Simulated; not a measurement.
# Ir2Rh: one candidate of a structure search

Where does this trial cell of Ir2Rh go when cell and atoms are let free?

Method: DFT PBE, scalar-relativistic, plane waves, PAW.

### Step 1. The system as given

Symmetry: P-6m2, No. 187, hexagonal system. The conventional cell has a = 2.728 Å, b = 2.728 Å, c = 13.033 Å, α = 90.00°, β = 90.00°, γ = 120.00°. Ir (site symmetry -6m2) is surrounded by 6 Rh at 2.68 Å and 6 Ir at 2.73 Å. Around Ir (site symmetry 3m) lie 3 Rh at 2.68 Å and 9 Ir at 2.68 to 2.73 Å. Around Ir (site symmetry -6m2) lie 12 Ir at 2.68 to 2.73 Å. Around Rh (site symmetry 3m) lie 6 Ir at 2.68 Å and 6 Rh at 2.73 Å.

Coordinates:

```cif
data_structure
_symmetry_space_group_name_H-M 'P-6m2'
_symmetry_Int_Tables_number 187
_cell_length_a 2.7279
_cell_length_b 2.7279
_cell_length_c 13.0328
_cell_angle_alpha 90.000
_cell_angle_beta 90.000
_cell_angle_gamma 120.000
_cell_volume 83.99
loop_
_atom_site_label
_atom_site_type_symbol
_atom_site_symmetry_multiplicity
_atom_site_Wyckoff_symbol
_atom_site_fract_x
_atom_site_fract_y
_atom_site_fract_z
_atom_site_occupancy
Ir1 Ir 1 c 0.33333 0.66667 0.00000 1
Ir2 Ir 2 h 0.33333 0.66667 0.33333 1
Ir3 Ir 1 f 0.66667 0.33333 0.50000 1
Rh1 Rh 2 i 0.66667 0.33333 0.16667 1
```


### Step 2. The guess as it stands, on a coarse mesh

input.yaml

```yaml
crystal:
  lattice:
    - [2.72793559, 0.0, 0.0]
    - [-1.3639678, 2.36246152, 0.0]
    - [0.0, 0.0, 13.03281294]
  atoms:
    - { symbol: Ir, position: [0.33333333, 0.66666667, 0.0] }
    - { symbol: Ir, position: [0.33333333, 0.66666667, 0.33333333] }
    - { symbol: Ir, position: [0.33333333, 0.66666667, 0.66666667] }
    - { symbol: Ir, position: [0.66666667, 0.33333333, 0.5] }
    - { symbol: Rh, position: [0.66666667, 0.33333333, 0.16666667] }
    - { symbol: Rh, position: [0.66666667, 0.33333333, 0.83333333] }
basis:
  ecutwfc: 420
kpoints:
  mp_grid: { grid: [6, 6, 2] }
hamiltonian:
  xc: pbe
scf:
  occupations: { method: gaussian, width: 0.1 }
  lower_state_search: "off"
output:
  forces: true
  stress: true
  eigenvalues: true
```

Command:

```sh
$ dft run input.yaml --threads 1 --pin off --max-ram 2560MiB --backend cpu --events-out ev --progress --plain --runs-dir out
```

Output, shortened:

```text
Warning: RAYON_NUM_THREADS=1 ignored (pool sized by the plan → 1); use --threads N
[...]
Pseudopotentials: kind: paw
Pseudopotential: Ir, paw, valence charge 17, recommended cutoff 420 eV (normal), Ir.paw
Pseudopotential: Rh, paw, valence charge 17, recommended cutoff 420 eV (normal), Rh.paw
Functional definition: PBE
[...]
Crystal: 6 atoms, lattice volume = 83.992 Å³
Basis set: ecut = 420 eV, 1657 PW (Γ), exchange–correlation on 40×40×180 points (8 copies of the dense FFT grid, shifted against one another)
Bands: 62, of which v1, the nominal top of the filled ones, is band 51 counted from 1 (50 counted from 0)
Symmetry: 12 space group operations
Space group: P-6m2 (ITA 187), of the structure as read, at distance tolerance 4.4e-5 Å
[...]
SCF converged after 7 iterations
Free energy (F): -60546.597808 eV
[...]
E sigma→0 (E₀):  -60546.578228 eV
Entropy (-TS):   -0.039161 eV (-6.527 meV/atom)
Fermi energy:    24.752935 eV
[...]
--- Forces (eV/Å), atoms counted from 1 ---
  atom   1  Ir     0.00000000     0.00000000     0.00000000
  atom   2  Ir    -0.00000000     0.00000000     0.02607718
  atom   3  Ir     0.00000000     0.00000000    -0.02607718
  atom   4  Ir     0.00000000    -0.00000000     0.00000000
  atom   5  Rh     0.00000000    -0.00000000    -0.14161246
  atom   6  Rh     0.00000000    -0.00000000     0.14161246
[...]
--- Stress (GPa, compression-positive) ---
       10.339532       0.000000       0.000000
        0.000000      10.339532       0.000000
        0.000000       0.000000       9.385924
  P = ⅓ Tr σ = 10.0217 GPa (100.217 kbar)
--- Band table (eV; the first three rows and the last of 14) ---
[...]
```

Wall time 6.3 s (1 thread of AMD EPYC 7R43 (Zen 3), shared host); peak memory 0.4 GiB.

From the probe: pressure 10.0 GPa, largest force 0.14 eV/Å, gap on this mesh none (metal). A cheap, loose relaxation comes first.

(Continued in part 2 of 3.)
